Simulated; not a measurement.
# Sc4Mo: one candidate of a structure search, part 4 of 4

Where does this trial cell of Sc4Mo go when cell and atoms are let free, and does the end survive a random kick?

DFT PBE, scalar-relativistic, plane waves, PAW.

## 9. The kicked end on a coarse mesh

The end of the kicked run is made exact in the group found at a tolerance of 0.05 Å and reduced to its primitive cell.

input.yaml reads:

```yaml
crystal:
  lattice:
    - [-2.982619088, 3.104730968, 3.2075922469]
    - [2.982619088, -3.104730968, 3.2075922469]
    - [2.982619088, 3.104730968, -3.2075922469]
  atoms:
    - { symbol: Sc, position: [0.6517308959, 0.5689422353, 0.5287648381] }
    - { symbol: Sc, position: [0.3482691041, 0.8770339423, 0.9172113394] }
    - { symbol: Sc, position: [0.9598226028, 0.4310577647, 0.0827886606] }
    - { symbol: Sc, position: [0.0401773972, 0.1229660577, 0.4712351619] }
    - { symbol: Mo, position: [0.5, 0.0, 0.5] }
basis:
  ecutwfc: 420
kpoints:
  mp_grid: { grid: [4, 4, 4] }
hamiltonian:
  xc: pbe
scf:
  occupations: { method: gaussian, width: 0.1 }
  lower_state_search: "off"
output:
  forces: true
  stress: true
  eigenvalues: true
```

Run with:

```
> dft run input.yaml --threads 1 --pin off --max-ram 2560MiB --backend cpu --events-out ev --progress --plain --runs-dir out
```

Log, shortened:

```text
[...]
SCF converged after 7 iterations
Free energy (F): -13498.206406 eV
[...]
E sigma→0 (E₀):  -13498.192749 eV
Entropy (-TS):   -0.027313 eV (-5.463 meV/atom)
Fermi energy:    10.303383 eV
[...]
--- Forces (eV/Å), atoms counted from 1 ---
  atom   1  Sc    -0.00274443    -0.00262769    -0.00350028
  atom   2  Sc    -0.00274443     0.00262769     0.00350028
  atom   3  Sc     0.00274443    -0.00262769     0.00350028
  atom   4  Sc     0.00274443     0.00262769    -0.00350028
  atom   5  Mo     0.00000000    -0.00000000    -0.00000000
[...]
--- Stress (GPa, compression-positive) ---
        0.015326      -0.000000       0.000000
       -0.000000      -0.041370      -0.000000
        0.000000      -0.000000      -0.062743
  P = ⅓ Tr σ = -0.0296 GPa (-0.296 kbar)
--- Band table (eV; the first three rows and the last of 18) ---
[...]
```

It took 4.6 s on 1 thread of Intel Xeon Platinum 8488C (Sapphire Rapids), shared host; peak memory 0.41 GiB.

The probe gives pressure 0.0 GPa, largest force 0.01 eV/Å, gap on this mesh none (metal). The coarse relaxation is skipped.

## 10. Spin check on a coarse mesh (after the kick)

input.yaml reads:

```yaml
crystal:
  lattice:
    - [-2.982619088, 3.104730968, 3.2075922469]
    - [2.982619088, -3.104730968, 3.2075922469]
    - [2.982619088, 3.104730968, -3.2075922469]
  atoms:
    - { symbol: Sc, position: [0.6517308959, 0.5689422353, 0.5287648381], spin: 1.0 }
    - { symbol: Sc, position: [0.3482691041, 0.8770339423, 0.9172113394], spin: 1.0 }
    - { symbol: Sc, position: [0.9598226028, 0.4310577647, 0.0827886606], spin: 1.0 }
    - { symbol: Sc, position: [0.0401773972, 0.1229660577, 0.4712351619], spin: 1.0 }
    - { symbol: Mo, position: [0.5, 0.0, 0.5], spin: 1.0 }
basis:
  ecutwfc: 420
kpoints:
  mp_grid: { grid: [4, 4, 4] }
hamiltonian:
  xc: pbe
scf:
  occupations: { method: gaussian, width: 0.1 }
  lower_state_search: "off"
output:
  forces: true
  stress: true
  eigenvalues: true
  populations: true
magnetization:
  spin_polarized: true
```

Run with:

```
> dft run input.yaml --threads 1 --pin off --max-ram 2560MiB --backend cpu --events-out ev --progress --plain --runs-dir out
```

Log, shortened:

```text
[...]
SCF converged after 16 iterations
Magnetization: -0.0000 μB (29.0000 up, 29.0000 down)
Absolute magnetization: 0.0000 μB (∫|ρ↑−ρ↓|, with the PAW one-centre terms)
Spin contamination: 0.0000 ħ² per cell (⟨S²⟩ above its minimum at these occupations)
[...]
       -0.000000      -0.041278      -0.000000
        0.000000      -0.000000      -0.062686
  P = ⅓ Tr σ = -0.0295 GPa (-0.295 kbar)
--- Band table (eV; the first three rows and the last of 36) ---
[...]
--- Löwdin populations: 5 sites ---
  site symbol       q [e]    m [muB]
     0     Sc     10.6831    -0.0000
     1     Sc     10.6831    -0.0000
     2     Sc     10.6831    -0.0000
     3     Sc     10.6831    -0.0000
     4     Mo     14.8197    -0.0000
  spilling = 0.007725 (of n_electrons = 58.000000)
```

Run time: 19 s. Hardware: 1 thread of Intel Xeon Platinum 8488C (Sapphire Rapids), shared host; peak memory 0.48 GiB.

Per atom:

```tsv
atom	Löwdin electrons
Sc1	10.68
Sc2	10.68
Sc3	10.68
Sc4	10.68
Mo5	14.82
```

The Löwdin counts miss 0.45 of the 58 electrons, which the atomic orbitals do not span, so they are no charges.

The same cell is solved with trial moments on Mo and Sc. The largest site moment that stays is 0.00 μB and the cell's total 0.00 μB. The workflow keeps spin only above 0.25 μB on a site, so the next run goes without spin.

## 11. Full relaxation (after the kick)

input.yaml reads:

```yaml
crystal:
  lattice:
    - [-2.982619088, 3.104730968, 3.2075922469]
    - [2.982619088, -3.104730968, 3.2075922469]
    - [2.982619088, 3.104730968, -3.2075922469]
  atoms:
    - { symbol: Sc, position: [0.6517308959, 0.5689422353, 0.5287648381] }
    - { symbol: Sc, position: [0.3482691041, 0.8770339423, 0.9172113394] }
    - { symbol: Sc, position: [0.9598226028, 0.4310577647, 0.0827886606] }
    - { symbol: Sc, position: [0.0401773972, 0.1229660577, 0.4712351619] }
    - { symbol: Mo, position: [0.5, 0.0, 0.5] }
basis:
  ecutwfc: 420
kpoints:
  mp_grid: { grid: [10, 10, 10] }
hamiltonian:
  xc: pbe
scf:
  occupations: { method: gaussian, width: 0.1 }
output:
  forces: true
  stress: true
  eigenvalues: true
  write_density: true
  write_potential: true
  elf: true
  volumetric_format: npy
relax:
  adjacent_minimum: "off"
  f_tol: 0.01
  max_steps: 80
  cell: { stress_tol: 0.05 }
```

Run with:

```
> dft run input.yaml --threads 1 --pin off --max-ram 2560MiB --backend cpu --events-out ev --progress --plain --runs-dir out
```

Log:

```text
Warning: RAYON_NUM_THREADS=1 ignored (pool sized by the plan → 1); use --threads N
[... 9 set-up lines as earlier in the session ...]
Crystal: 5 atoms, lattice volume = 118.812 Å³
Basis set: ecut = 420 eV, 2301 PW (Γ), exchange–correlation on 72×72×72 points (8 copies of the dense FFT grid, shifted against one another)
Bands: 35, of which v1, the nominal top of the filled ones, is band 29 counted from 1 (28 counted from 0)
Symmetry: 4 space group operations
Space group: I222 (ITA 23), of the structure as read, at distance tolerance 4.9e-5 Å
k-points: 171 of 1000 (time reversal used)
[... 8 set-up lines as earlier in the session ...]
SCF iter   1: F=—  HF=-13498.201815 eV  |F-HF|=—  |Δ(HF+E_count)|=         —  Δρ=4.79e-3  dr2=3.36e-2  ethr=1.77e-3  ⟨swp⟩=6.5  Hψ=22777  notcnv=0
preconditioner: auto → Kerker (q_TF=auto, 2.421 Å⁻¹)  [metal: Δε(μ)=0.008 eV  Ē_g=2.364 eV  σ=0.100 eV  W_gap=0.04  n_scr=18 (ndim 8)  ℏωp=14.5 eV  f_vac=0.000  D(μ)=5.18/eV (n_scr^D=42)]
SCF iter   2: F=—  HF=-13498.204960 eV  |F-HF|=—  |Δ(HF+E_count)|=   3.15e-3  Δρ=2.63e-3  dr2=7.85e-3  ethr=5.79e-5  ⟨swp⟩=1.7  Hψ=7731  notcnv=0
SCF iter   3: F=—  HF=-13498.204205 eV  |F-HF|=—  |Δ(HF+E_count)|=   7.55e-4  Δρ=1.04e-3  dr2=1.51e-3  ethr=1.35e-5  ⟨swp⟩=2.1  Hψ=7679  notcnv=0
SCF iter   4: F=—  HF=-13498.204166 eV  |F-HF|=—  |Δ(HF+E_count)|=   3.83e-5  Δρ=2.02e-4  dr2=7.26e-5  ethr=2.60e-6  ⟨swp⟩=2.0  Hψ=7296  notcnv=0
SCF iter   5: F=—  HF=-13498.204149 eV  |F-HF|=—  |Δ(HF+E_count)|=   1.75e-5  Δρ=5.68e-5  dr2=5.63e-6  ethr=1.25e-7  ⟨swp⟩=2.5  Hψ=8607  notcnv=0
SCF iter   6: F=—  HF=-13498.204149 eV  |F-HF|=—  |Δ(HF+E_count)|=   2.93e-7  Δρ=1.74e-5  dr2=5.33e-7  ethr=9.70e-9  ⟨swp⟩=2.5  Hψ=8756  notcnv=0
SCF iter   7: F=-13498.204149 eV  HF=-13498.204149 eV  |F-HF|=1.77e-8  |Δ(HF+E_count)|=   7.36e-8  Δρ=5.36e-6  dr2=4.95e-8  ethr=1.72e-10  ⟨swp⟩=9.8  Hψ=35422  notcnv=0
SCF 1 converged in 7 iterations: F = -13498.204149 eV  dr2 = 4.95e-8
relax step   1: F+E_penalty+E_count = -13498.20414857 eV  Δ(F+E_penalty+E_count) = +0.000e0 eV  max|allowed force component| = 1.735e-2 eV/Å  Δτ_max = 0.0000 Å  P = -0.072 GPa  Ω = 118.812 Å³  (7 SCF iters, dr2 threshold 1.00e-7 eV, accepted)
Crystal: 5 atoms, lattice volume = 118.718 Å³
[... 2 set-up lines as earlier in the session ...]
iter 1 solved again at ethr=3.26e-6 eV; its pass at ethr=3.10e-3 eV (dr2=1.89e-3 eV) is discarded
SCF iter   1: F=—  HF=-13498.204517 eV  |F-HF|=—  |Δ(HF+E_count)|=         —  Δρ=6.87e-4  dr2=1.80e-3  ethr=3.26e-6  ⟨swp⟩=2.0  Hψ=29155  notcnv=0
preconditioner: auto → Kerker (q_TF=auto, 2.421 Å⁻¹)  [metal: Δε(μ)=0.002 eV  Ē_g=2.353 eV  σ=0.100 eV  W_gap=0.01  n_scr=18 (ndim 8)  ℏωp=14.5 eV  f_vac=0.000  D(μ)=5.17/eV (n_scr^D=42)]
SCF iter   2: F=—  HF=-13498.204359 eV  |F-HF|=—  |Δ(HF+E_count)|=   1.58e-4  Δρ=2.30e-4  dr2=1.53e-4  ethr=3.10e-6  ⟨swp⟩=2.0  Hψ=6771  notcnv=0
SCF iter   3: F=—  HF=-13498.204330 eV  |F-HF|=—  |Δ(HF+E_count)|=   2.89e-5  Δρ=9.77e-5  dr2=2.96e-5  ethr=2.64e-7  ⟨swp⟩=1.4  Hψ=6073  notcnv=0
SCF iter   4: F=—  HF=-13498.204304 eV  |F-HF|=—  |Δ(HF+E_count)|=   2.61e-5  Δρ=2.54e-5  dr2=1.67e-6  ethr=5.10e-8  ⟨swp⟩=2.0  Hψ=7517  notcnv=0
SCF iter   5: F=—  HF=-13498.204304 eV  |F-HF|=—  |Δ(HF+E_count)|=   3.12e-7  Δρ=6.45e-6  dr2=7.03e-8  ethr=2.87e-9  ⟨swp⟩=2.0  Hψ=7543  notcnv=0
SCF iter   6: F=-13498.204304 eV  HF=-13498.204304 eV  |F-HF|=4.11e-9  |Δ(HF+E_count)|=   1.48e-8  Δρ=2.05e-6  dr2=8.57e-9  ethr=6.70e-11  ⟨swp⟩=7.2  Hψ=30546  notcnv=0
SCF 2 converged in 6 iterations: F = -13498.204304 eV  dr2 = 8.57e-9
relax step   2: F+E_penalty+E_count = -13498.20430352 eV  Δ(F+E_penalty+E_count) = -1.550e-4 eV  max|allowed force component| = 2.203e-2 eV/Å  Δτ_max = 0.0064 Å  P = +0.030 GPa  Ω = 118.718 Å³  energy of the carried Pulay correction = +1.528e-5 eV  (6 SCF iters, dr2 threshold 3.89e-8 eV, accepted)
Crystal: 5 atoms, lattice volume = 118.728 Å³
iter 1 solved again at ethr=4.37e-7 eV; its pass at ethr=3.10e-3 eV (dr2=2.54e-4 eV) is discarded
SCF iter   1: F=—  HF=-13498.204616 eV  |F-HF|=—  |Δ(HF+E_count)|=         —  Δρ=2.90e-4  dr2=2.43e-4  ethr=4.37e-7  ⟨swp⟩=2.1  Hψ=29021  notcnv=0
preconditioner: auto → Kerker (q_TF=auto, 2.421 Å⁻¹)  [metal: Δε(μ)=0.002 eV  Ē_g=2.349 eV  σ=0.100 eV  W_gap=0.01  n_scr=18 (ndim 8)  ℏωp=14.5 eV  f_vac=0.000  D(μ)=5.19/eV (n_scr^D=42)]
SCF iter   2: F=—  HF=-13498.204591 eV  |F-HF|=—  |Δ(HF+E_count)|=   2.49e-5  Δρ=1.20e-4  dr2=3.37e-5  ethr=4.19e-7  ⟨swp⟩=2.0  Hψ=6561  notcnv=0
SCF iter   3: F=—  HF=-13498.204566 eV  |F-HF|=—  |Δ(HF+E_count)|=   2.55e-5  Δρ=4.77e-5  dr2=7.07e-6  ethr=5.80e-8  ⟨swp⟩=2.0  Hψ=6836  notcnv=0
SCF iter   4: F=—  HF=-13498.204565 eV  |F-HF|=—  |Δ(HF+E_count)|=   9.07e-7  Δρ=1.25e-5  dr2=4.65e-7  ethr=1.22e-8  ⟨swp⟩=2.0  Hψ=7535  notcnv=0
iter 5 did not close the SCF: its close was put off for the readings that it lacked (scf_convergence_deferred on its scf_iter line)
SCF iter   5: F=-13498.204565 eV  HF=-13498.204565 eV  |F-HF|=9.64e-9  |Δ(HF+E_count)|=   8.46e-8  Δρ=3.44e-6  dr2=2.21e-8  ethr=8.02e-10  ⟨swp⟩=2.0  Hψ=7519  notcnv=0
SCF iter   6: F=-13498.204565 eV  HF=-13498.204565 eV  |F-HF|=6.31e-10  |Δ(HF+E_count)|=   5.01e-9  Δρ=1.01e-6  dr2=1.69e-9  ethr=3.80e-11  ⟨swp⟩=5.0  Hψ=32470  notcnv=0
SCF 3 converged in 6 iterations: F = -13498.204565 eV  dr2 = 1.69e-9
relax step   3: F+E_penalty+E_count = -13498.20456461 eV  Δ(F+E_penalty+E_count) = -2.611e-4 eV  max|allowed force component| = 9.251e-3 eV/Å  Δτ_max = 0.0044 Å  P = +0.009 GPa  Ω = 118.728 Å³  energy of the carried Pulay correction = +1.370e-5 eV  (6 SCF iters, dr2 threshold 3.03e-8 eV, accepted)
Crystal: 5 atoms, lattice volume = 118.735 Å³
Basis set: ecut = 420 eV, 2303 PW (Γ), exchange–correlation on 72×72×72 points (8 copies of the dense FFT grid, shifted against one another)
iter 1 solved again at ethr=1.51e-6 eV; its pass at ethr=3.10e-3 eV (dr2=8.73e-4 eV) is discarded
SCF iter   1: F=—  HF=-13498.205111 eV  |F-HF|=—  |Δ(HF+E_count)|=         —  Δρ=6.68e-4  dr2=7.50e-4  ethr=1.51e-6  ⟨swp⟩=2.5  Hψ=29509  notcnv=0
preconditioner: auto → Kerker (q_TF=auto, 2.421 Å⁻¹)  [metal: Δε(μ)=0.007 eV  Ē_g=2.352 eV  σ=0.100 eV  W_gap=0.04  n_scr=18 (ndim 8)  ℏωp=14.5 eV  f_vac=0.000  D(μ)=5.13/eV (n_scr^D=42)]
SCF iter   2: F=—  HF=-13498.204988 eV  |F-HF|=—  |Δ(HF+E_count)|=   1.24e-4  Δρ=3.53e-4  dr2=2.58e-4  ethr=1.29e-6  ⟨swp⟩=1.0  Hψ=5985  notcnv=0
SCF iter   3: F=—  HF=-13498.204930 eV  |F-HF|=—  |Δ(HF+E_count)|=   5.80e-5  Δρ=9.07e-5  dr2=2.66e-5  ethr=4.45e-7  ⟨swp⟩=2.0  Hψ=7476  notcnv=0
SCF iter   4: F=—  HF=-13498.204906 eV  |F-HF|=—  |Δ(HF+E_count)|=   2.34e-5  Δρ=3.17e-5  dr2=2.63e-6  ethr=4.58e-8  ⟨swp⟩=2.0  Hψ=7528  notcnv=0
SCF iter   5: F=—  HF=-13498.204907 eV  |F-HF|=—  |Δ(HF+E_count)|=   3.94e-7  Δρ=1.26e-5  dr2=2.83e-7  ethr=4.53e-9  ⟨swp⟩=2.0  Hψ=7506  notcnv=0
SCF iter   6: F=—  HF=-13498.204907 eV  |F-HF|=—  |Δ(HF+E_count)|=   5.09e-8  Δρ=3.08e-6  dr2=1.62e-8  ethr=4.87e-10  ⟨swp⟩=2.9  Hψ=10594  notcnv=0
SCF iter   7: F=—  HF=-13498.204907 eV  |F-HF|=—  |Δ(HF+E_count)|=  2.46e-10  Δρ=8.82e-7  dr2=1.39e-9  ethr=2.79e-11  ⟨swp⟩=2.4  Hψ=8042  notcnv=0
SCF iter   8: F=—  HF=-13498.204907 eV  |F-HF|=—  |Δ(HF+E_count)|=  9.09e-12  Δρ=1.90e-7  dr2=6.04e-11  ethr=2.39e-12  ⟨swp⟩=2.0  Hψ=6992  notcnv=0
SCF iter   9: F=-13498.204907 eV  HF=-13498.204907 eV  |F-HF|=0.00e0  |Δ(HF+E_count)|=  1.82e-12  Δρ=4.76e-8  dr2=4.42e-12  ethr=1.00e-12  ⟨swp⟩=5.0  Hψ=23298  notcnv=0
SCF 4 converged in 9 iterations: F = -13498.204907 eV  dr2 = 4.42e-12
relax step   4: F+E_penalty+E_count = -13498.20490653 eV  Δ(F+E_penalty+E_count) = -3.419e-4 eV  max|allowed force component| = 1.114e-2 eV/Å  Δτ_max = 0.0132 Å  P = -0.004 GPa  Ω = 118.735 Å³  energy of the carried Pulay correction = +1.261e-5 eV  (9 SCF iters, accepted)
Crystal: 5 atoms, lattice volume = 118.647 Å³
Basis set: ecut = 420 eV, 2295 PW (Γ), exchange–correlation on 72×72×72 points (8 copies of the dense FFT grid, shifted against one another)
iter 1 solved again at ethr=9.09e-6 eV; its pass at ethr=3.10e-3 eV (dr2=5.27e-3 eV) is discarded
SCF iter   1: F=—  HF=-13498.206681 eV  |F-HF|=—  |Δ(HF+E_count)|=         —  Δρ=1.66e-3  dr2=5.19e-3  ethr=9.09e-6  ⟨swp⟩=1.9  Hψ=30019  notcnv=0
preconditioner: auto → Kerker (q_TF=auto, 2.422 Å⁻¹)  [metal: Δε(μ)=0.002 eV  Ē_g=2.355 eV  σ=0.100 eV  W_gap=0.01  n_scr=18 (ndim 8)  ℏωp=14.5 eV  f_vac=0.000  D(μ)=4.97/eV (n_scr^D=42)]
Step cancelled. What follows is not a result of the run: it is the report of the last solve that finished, which converged after 9 SCF iterations.
Free energy (F): -13498.204907 eV
Harris-Foulkes:  -13498.204907 eV  (|F-HF|=0.00e0)
Internal energy: -13498.179216 eV  (E = F + TS)
E sigma→0 (E₀):  -13498.192061 eV
Entropy (-TS):   -0.025691 eV (-5.138 meV/atom)
Fermi energy:    10.296006 eV
--- Per-component energies (eV) ---
  E_band       = -826.329927
  E_kinetic    = 1484.913494
  E_local      = -4797.605839  (includes V_loc(G=0)·N_el)
  E_nonlocal   = 478.980199
  E_hartree    = 1680.477619
  E_xc         = -599.464496
  E_vxc        = -743.824553  (∫ρ·V_xc dr)
  E_paw        = -7024.308554  (= ΣΔE_a)
  E_vpaw       = -609.748580  (= ΣTr[D̂ρ^β])
  E_aug_tail   = 0.000089  (compensation charges beyond the density's cutoff)
  E_ewald      = -4721.171727
  E_smearing   = -0.025691  (= −TS)
  E_closure    = 0.000000  (closes the sum)
  Σ components = -13498.204907   (vs F -13498.204907, Δ=0.00e0)
--- Forces (eV/Å), atoms counted from 1 ---
  atom   1  Sc     0.00202541    -0.01114139    -0.00650929
  atom   2  Sc     0.00202541     0.01114139     0.00650929
  atom   3  Sc    -0.00202541    -0.01114139     0.00650929
  atom   4  Sc    -0.00202541     0.01114139    -0.00650929
  atom   5  Mo     0.00000000     0.00000000     0.00000000
  max |Σ_I F_I| component: 1.65e-17 eV/Å
--- Stress (GPa, compression-positive) ---
       -0.031252       0.000000       0.000000
        0.000000      -0.057343       0.000000
        0.000000       0.000000      -0.000793
  P = ⅓ Tr σ = -0.0298 GPa (-0.298 kbar)
--- Band table (eV; the first three rows and the last of 171) ---
  k-point 0: bands = ["-49.5992", "-39.2248", "-39.1809", "-39.1714", "-39.1688", "-23.8362", "-23.7972", "-23.7525", "-18.0168", "-17.9934", "-17.9208", "-17.8851", "-17.8542", "-17.8535", "-17.8318", "-17.7938", "-17.6718", "-17.6705", "-17.6619", "-17.6581", "5.0971", "8.3712", "8.5905", "8.6274", "8.7625", "8.7635", "9.5584", "10.0023", "10.5869", "10.7158", "10.9671", "11.1088", "11.3885", "11.6672", "11.9401"]
  k-point 1: bands = ["-49.5992", "-39.2236", "-39.1811", "-39.1718", "-39.1695", "-23.8354", "-23.7960", "-23.7513", "-18.0178", "-17.9950", "-17.9142", "-17.8904", "-17.8689", "-17.8417", "-17.8254", "-17.7887", "-17.6821", "-17.6729", "-17.6634", "-17.6571", "5.1953", "8.3772", "8.4508", "8.6353", "8.8072", "8.8979", "9.5632", "9.9904", "10.4652", "10.6635", "10.7409", "11.2399", "11.4221", "11.6423", "11.8991"]
  k-point 2: bands = ["-49.5992", "-39.2202", "-39.1822", "-39.1734", "-39.1707", "-23.8332", "-23.7933", "-23.7482", "-18.0197", "-17.9971", "-17.9064", "-17.8955", "-17.8839", "-17.8302", "-17.8120", "-17.7768", "-17.7086", "-17.6780", "-17.6677", "-17.6573", "5.4813", "8.2576", "8.4048", "8.7189", "8.8927", "8.9907", "9.5541", "9.9530", "10.1626", "10.4791", "10.7052", "11.0692", "11.2760", "11.6783", "11.8411"]
  k-point 170: bands = ["-49.5988", "-39.1973", "-39.1933", "-39.1823", "-39.1768", "-23.8159", "-23.7746", "-23.7302", "-18.0346", "-18.0263", "-17.9014", "-17.8898", "-17.8810", "-17.8435", "-17.8078", "-17.7844", "-17.7665", "-17.6739", "-17.6648", "-17.6583", "7.9849", "8.3401", "8.4163", "8.5094", "8.5291", "9.0210", "9.0975", "9.3189", "9.4320", "10.4133", "10.8296", "10.9217", "11.3175", "11.4769", "11.8451"]
End of that report.
Error: SIGTERM received: cancelled by the caller after 1 completed SCF iterations
```

Run time: 3.6 min. Hardware: 1 thread of Intel Xeon Platinum 8488C (Sapphire Rapids), shared host.

Time ran out before the run ended; nothing from it is used below.

## 12. Summary of results

What follows sums up all 4 parts. Changes of volume or cell count from the first structure of part 1.

```
                                    quantity                                                                      value
symmetry at the first end (tolerance 0.05 Å)                                                space group Im-3m (No. 229)
                           conventional cell  a = 6.358 Å, b = 6.358 Å, c = 6.358 Å, α = 90.00°, β = 90.00°, γ = 90.00°
                                      volume                                                              25.70 Å³/atom
                    energy over the elements                                                              +0.57 eV/atom
                             gap on the mesh                                                               none (metal)
```

**Reading.** The space group Im-3m (No. 229) is kept, and the volume per atom grows by 27.8 % from the first guess. The formation energy is positive, so the separate elements lie lower. The kicked cell fell well below the first end on the coarse mesh, so that end is a saddle point or a shallow minimum. Other magnetic orders were not searched.

Counted by bands, a gap of 0.02 eV stays open on the mesh in one run that reads as metallic: the smearing reaches across it.
